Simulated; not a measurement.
**Cd2Te3: a trial structure relaxed**

Aim: relax Cd2Te3 from this start, A-type sesquioxide type (P-3m1, No. 164), and see where it ends.

Method: DFT PBE, scalar-relativistic, plane waves, PAW.

**1. Starting point**

It takes space group P-3m1 (No. 164, trigonal). Conventional cell: a = 4.736 Å, b = 4.736 Å, c = 7.369 Å, α = 90.00°, β = 90.00°, γ = 120.00°. Around Cd (site symmetry 3m) lie 7 Te at 2.85 to 3.28 Å. Te (site symmetry -3m) is surrounded by 6 Cd at 3.28 Å. Te (site symmetry 3m) is surrounded by 4 Cd at 2.85 to 2.95 Å.

Structure file:

```
CELL_PARAMETERS angstrom
4.73626 0.00000 0.00000
-2.36813 4.10172 0.00000
0.00000 0.00000 7.36885
ATOMIC_POSITIONS crystal
Cd 0.33333 0.66667 0.24500
Cd 0.66667 0.33333 0.75500
Te 0.00000 0.00000 0.00000
Te 0.33333 0.66667 0.64500
Te 0.66667 0.33333 0.35500
```

**2. Probe: one point at the start**

File input.yaml:

```yaml
crystal:
  lattice:
    - [4.7362603353, 0.0, 0.0]
    - [-2.3681301676, 4.1017217693, 0.0]
    - [0.0, 0.0, 7.3688517399]
  atoms:
    - { symbol: Cd, position: [0.3333333333, 0.6666666667, 0.245] }
    - { symbol: Cd, position: [0.6666666667, 0.3333333333, 0.755] }
    - { symbol: Te, position: [0.0, 0.0, 0.0] }
    - { symbol: Te, position: [0.3333333333, 0.6666666667, 0.645] }
    - { symbol: Te, position: [0.6666666667, 0.3333333333, 0.355] }
basis:
  ecutwfc: 420
kpoints:
  mp_grid: { grid: [6, 6, 4] }
hamiltonian:
  xc: pbe
scf:
  occupations: { method: gaussian, width: 0.1 }
  lower_state_search: "off"
output:
  forces: true
  stress: true
  eigenvalues: true
```

The run is started by

```sh
dft run input.yaml --threads 1 --pin off --max-ram 2560MiB --backend cpu --events-out ev --progress --plain --runs-dir out
```

Log, shortened:

```text
Warning: RAYON_NUM_THREADS=1 ignored (pool sized by the plan → 1); use --threads N
[...]
Pseudopotentials: kind: paw
Pseudopotential: Cd, paw, valence charge 20, recommended cutoff 420 eV (normal), Cd.paw
Pseudopotential: Te, paw, valence charge 16, recommended cutoff 420 eV (normal), Te.paw
Functional definition: PBE
[...]
Crystal: 5 atoms, lattice volume = 143.153 Å³
Basis set: ecut = 420 eV, 2791 PW (Γ), exchange–correlation on 64×64×100 points (8 copies of the dense FFT grid, shifted against one another)
Bands: 53, of which v1, the nominal top of the filled ones, is band 44 counted from 1 (43 counted from 0)
Symmetry: 12 space group operations
Space group: P-3m1 (ITA 164), of the structure as read, at distance tolerance 5.2e-5 Å
[...]
SCF converged after 7 iterations
Free energy (F): -37448.213873 eV
[...]
E sigma→0 (E₀):  -37448.205083 eV
Entropy (-TS):   -0.017581 eV (-3.516 meV/atom)
Fermi energy:    10.584242 eV
[...]
--- Forces (eV/Å), atoms counted from 1 ---
  atom   1  Cd    -0.00000000     0.00000000    -0.82349766
  atom   2  Cd     0.00000000    -0.00000000     0.82349766
  atom   3  Te     0.00000000     0.00000000     0.00000000
  atom   4  Te     0.00000000    -0.00000000     0.49358891
  atom   5  Te    -0.00000000     0.00000000    -0.49358891
[...]
--- Stress (GPa, compression-positive) ---
        4.821842       0.000000       0.000000
        0.000000       4.821842       0.000000
        0.000000       0.000000       7.103971
  P = ⅓ Tr σ = 5.5826 GPa (55.826 kbar)
--- Band table (eV; the first three rows and the last of 24) ---
[...]
```

Wall time 8.9 s (1 thread of Intel Xeon Platinum 8375C at 2.90GHz (Ice Lake), shared host); peak memory 0.51 GiB.

Read-out: pressure 5.6 GPa, largest force 0.82 eV/Å, gap on this mesh none (metal). Stress or forces are large, so a loose relaxation on a coarse mesh comes first.

(Continued in part 2 of 3.)
